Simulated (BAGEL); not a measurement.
# CH6BNP (SMILES C[N]BP) at UHF/6-31G(d) (density fitting with qzvpp-jkfit, spherical functions)

What is the vertical doublet–quartet gap of CH6BNP at UHF/6-31G* (density fitting with qzvpp-jkfit, spherical functions)? 

The results are computed with BAGEL 1.2.2.

## 1. The system as given

The species is CH6BNP (10 atoms), meant as a doublet with charge 0. As SMILES, `C[N]BP`. The shape is that of a GFN2-xTB optimisation. This is one conformer, not always the lowest.

Bond lengths: C1–N2 1.393 Å, N2–B3 1.295 Å, B3–P4 2.021 Å, C1–H5 1.096 Å, C1–H6 1.095 Å, C1–H7 1.099 Å, B3–H8 1.166 Å, P4–H9 1.394 Å, P4–H10 1.393 Å. Some angles: C1–N2–B3 157.6°, N2–B3–P4 117.0°, N2–C1–H5 109.3°, N2–C1–H6 110.7°, N2–C1–H7 111.9°, N2–B3–H8 130.7°, P4–B3–H8 112.3°, B3–P4–H9 94.5°, B3–P4–H10 97.7°, H5–C1–H6 108.7°.

## 2. The energy at UHF/6-31G(d) (density fitting with qzvpp-jkfit, spherical functions)

input.json reads:

```json
{ "bagel" : [

{
  "title" : "molecule",
  "basis" : "6-31gs.json",
  "df_basis" : "qzvpp-jkfit",
  "angstrom" : true,
  "geometry" : [
    { "atom" : "C", "xyz" : [   -1.036050,    1.247090,    0.335770 ] },
    { "atom" : "N", "xyz" : [    0.152630,    0.792080,   -0.231510 ] },
    { "atom" : "B", "xyz" : [    0.998600,   -0.060660,   -0.715900 ] },
    { "atom" : "P", "xyz" : [    0.552840,   -2.020400,   -0.501980 ] },
    { "atom" : "H", "xyz" : [   -1.394300,    2.118980,   -0.223090 ] },
    { "atom" : "H", "xyz" : [   -0.879140,    1.539200,    1.379380 ] },
    { "atom" : "H", "xyz" : [   -1.827400,    0.485090,    0.296060 ] },
    { "atom" : "H", "xyz" : [    2.027010,    0.103660,   -1.240610 ] },
    { "atom" : "H", "xyz" : [    1.670630,   -2.301790,    0.281860 ] },
    { "atom" : "H", "xyz" : [   -0.264830,   -1.903250,    0.620020 ] }
  ]
},
{ "title" : "uhf", "nopen" : 1 },
{ "title" : "print", "file" : "orbitals.molden", "orbitals" : true }

]}
```

The basis set 6-31G* is read from a file made from the Basis Set Exchange's data (not shown).

Launch:

```sh
$ BAGEL_NUM_THREADS=1 BAGEL input.json > input.out
```

Log:

```text
* using 1 threads per process

  ===============================================================
  ===============================================================

  *** Geometry ***

  { "atom" : "C", "xyz" : [     -1.957851,      2.356659,      0.634513 ] },
  { "atom" : "N", "xyz" : [      0.288429,      1.496814,     -0.437490 ] },
  { "atom" : "B", "xyz" : [      1.887081,     -0.114631,     -1.352855 ] },
  { "atom" : "P", "xyz" : [      1.044716,     -3.818003,     -0.948605 ] },
  { "atom" : "H", "xyz" : [     -2.634845,      4.004292,     -0.421579 ] },
  { "atom" : "H", "xyz" : [     -1.661334,      2.908666,      2.606650 ] },
  { "atom" : "H", "xyz" : [     -3.453286,      0.916687,      0.559472 ] },
  { "atom" : "H", "xyz" : [      3.830494,      0.195889,     -2.344413 ] },
  { "atom" : "H", "xyz" : [      3.157033,     -4.349753,      0.532638 ] },
  { "atom" : "H", "xyz" : [     -0.500456,     -3.596621,      1.171668 ] },

  Number of auxiliary basis functions:      463

  Since a DF basis is specified, we compute 2- and 3-index integrals:
    o Being stored without compression. Storage requirement is 0.019 GB

  Number of basis functions:       72
  Number of electrons      :       39

    * METHOD: MOLECULE                             0.35

  *** Open-shell HF ***

  === Nuclear Repulsion ===
   138.4665429488

      * DIIS with orbital gradients will be used.

  === UHF iteration (6-31gs.json) ===
      0       -460.90887790          0.04570184           0.14
      1       -461.01503513          0.03974280           0.14
      2       -461.06687741          0.03151106           0.14
      3       -461.16315751          0.00317679           0.14
      4       -461.17059721          0.00210498           0.14
      5       -461.17451327          0.00134370           0.14
      6       -461.17694918          0.00047494           0.14
      7       -461.17709363          0.00026175           0.14
      8       -461.17720343          0.00016289           0.14
      9       -461.17727320          0.00011760           0.14
     10       -461.17730895          0.00008407           0.14
     11       -461.17732663          0.00005059           0.14
     12       -461.17733088          0.00002811           0.14
     13       -461.17733397          0.00001422           0.14
     14       -461.17733553          0.00000674           0.14
     15       -461.17733577          0.00000388           0.13
     16       -461.17733585          0.00000216           0.14
     17       -461.17733586          0.00000125           0.14
     18       -461.17733587          0.00000097           0.14
     19       -461.17733587          0.00000077           0.13
     20       -461.17733587          0.00000053           0.14
     21       -461.17733587          0.00000036           0.14
     22       -461.17733587          0.00000021           0.14
     23       -461.17733587          0.00000011           0.14
     24       -461.17733587          0.00000006           0.14
     25       -461.17733587          0.00000004           0.14
     26       -461.17733587          0.00000002           0.14
     27       -461.17733587          0.00000001           0.14
     28       -461.17733587          0.00000001           0.14
    * SCF iteration converged.

    * S^2 (UHF) is 0.7873

    * Permanent dipole moment:
           (    0.516665,    -0.812939,    -0.469710) a.u.

    * METHOD: UHF                                  4.21

    * METHOD: PRINT                                0.02

  ===============================================================
```

Wall time 4.8 s (1 thread of Arm Neoverse N1, shared host); peak memory 0.099 GiB.

## 3. The quartet, same level

input.json reads:

```json
{ "bagel": [

{
  "title": "molecule",
  "basis": "6-31gs.json",
  "df_basis": "qzvpp-jkfit",
  "angstrom": true,
  "geometry": [
    { "atom": "C", "xyz": [   -1.036050,    1.247090,    0.335770 ] },
    { "atom": "N", "xyz": [    0.152630,    0.792080,   -0.231510 ] },
    { "atom": "B", "xyz": [    0.998600,   -0.060660,   -0.715900 ] },
    { "atom": "P", "xyz": [    0.552840,   -2.020400,   -0.501980 ] },
    { "atom": "H", "xyz": [   -1.394300,    2.118980,   -0.223090 ] },
    { "atom": "H", "xyz": [   -0.879140,    1.539200,    1.379380 ] },
    { "atom": "H", "xyz": [   -1.827400,    0.485090,    0.296060 ] },
    { "atom": "H", "xyz": [    2.027010,    0.103660,   -1.240610 ] },
    { "atom": "H", "xyz": [    1.670630,   -2.301790,    0.281860 ] },
    { "atom": "H", "xyz": [   -0.264830,   -1.903250,    0.620020 ] }
  ]
},
{ "title": "uhf", "nopen": 3 },
{ "title": "print", "file": "orbitals.molden", "orbitals": true }

]}
```

The basis set 6-31G* is read from a file made from the Basis Set Exchange's data (not shown).

Launch:

```sh
$ BAGEL_NUM_THREADS=1 BAGEL input.json > input.out
```

Log:

```text
* using 1 threads per process

  ===============================================================
  ===============================================================

  *** Geometry ***

  { "atom" : "C", "xyz" : [     -1.957851,      2.356659,      0.634513 ] },
  { "atom" : "N", "xyz" : [      0.288429,      1.496814,     -0.437490 ] },
  { "atom" : "B", "xyz" : [      1.887081,     -0.114631,     -1.352855 ] },
  { "atom" : "P", "xyz" : [      1.044716,     -3.818003,     -0.948605 ] },
  { "atom" : "H", "xyz" : [     -2.634845,      4.004292,     -0.421579 ] },
  { "atom" : "H", "xyz" : [     -1.661334,      2.908666,      2.606650 ] },
  { "atom" : "H", "xyz" : [     -3.453286,      0.916687,      0.559472 ] },
  { "atom" : "H", "xyz" : [      3.830494,      0.195889,     -2.344413 ] },
  { "atom" : "H", "xyz" : [      3.157033,     -4.349753,      0.532638 ] },
  { "atom" : "H", "xyz" : [     -0.500456,     -3.596621,      1.171668 ] },

  Number of auxiliary basis functions:      463

  Since a DF basis is specified, we compute 2- and 3-index integrals:
    o Being stored without compression. Storage requirement is 0.019 GB

  Number of basis functions:       72
  Number of electrons      :       39

    * METHOD: MOLECULE                             0.35

  *** Open-shell HF ***

  === Nuclear Repulsion ===
   138.4665429488

      * DIIS with orbital gradients will be used.

  === UHF iteration (6-31gs.json) ===
      0       -460.60182622          0.04821811           0.13
      1       -460.62091427          0.05085960           0.13
      2       -460.57953819          0.05516302           0.14
      3       -460.94737588          0.00512629           0.14
      4       -460.96492386          0.00299703           0.14
      5       -460.97311747          0.00195352           0.14
      6       -460.97878109          0.00130241           0.14
      7       -460.98111079          0.00118013           0.14
      8       -460.98199969          0.00098587           0.14
      9       -460.98406606          0.00072351           0.14
     10       -460.98508194          0.00048455           0.14
     11       -460.98553203          0.00030526           0.14
     12       -460.98569350          0.00016663           0.14
     13       -460.98574945          0.00010245           0.14
     14       -460.98576292          0.00006013           0.14
     15       -460.98576875          0.00004712           0.14
     16       -460.98577398          0.00002106           0.14
     17       -460.98577531          0.00001337           0.14
     18       -460.98577599          0.00000753           0.14
     19       -460.98577614          0.00000409           0.14
     20       -460.98577618          0.00000169           0.14
     21       -460.98577618          0.00000085           0.14
     22       -460.98577618          0.00000065           0.14
     23       -460.98577618          0.00000032           0.14
     24       -460.98577618          0.00000019           0.14
     25       -460.98577618          0.00000012           0.14
     26       -460.98577618          0.00000007           0.14
     27       -460.98577618          0.00000003           0.14
     28       -460.98577618          0.00000001           0.14
    * SCF iteration converged.

    * S^2 (UHF) is 3.8018

    * Permanent dipole moment:
           (    1.245898,    -1.176172,    -0.933886) a.u.

    * METHOD: UHF                                  4.20

    * METHOD: PRINT                                0.02

  ===============================================================
```

Run time: 4.8 s. Hardware: 1 thread of Arm Neoverse N1, shared host; peak memory 0.099 GiB.

## 4. Outcome

Level: UHF/6-31G* (density fitting with qzvpp-jkfit, spherical functions).

| quantity | value |
| --- | --- |
| doublet: total energy | -461.17734 Eh |
| doublet: dipole moment | 2.72 D |
| doublet: ⟨S²⟩ | 0.787 |
| quartet: total energy | -460.98578 Eh |
| quartet: dipole moment | 4.96 D |
| quartet: ⟨S²⟩ | 3.802 |
| vertical energy of the quartet above the doublet | 5.213 eV |

What this shows: At this shape the quartet lies 5.21 eV (503 kJ/mol) above the doublet.
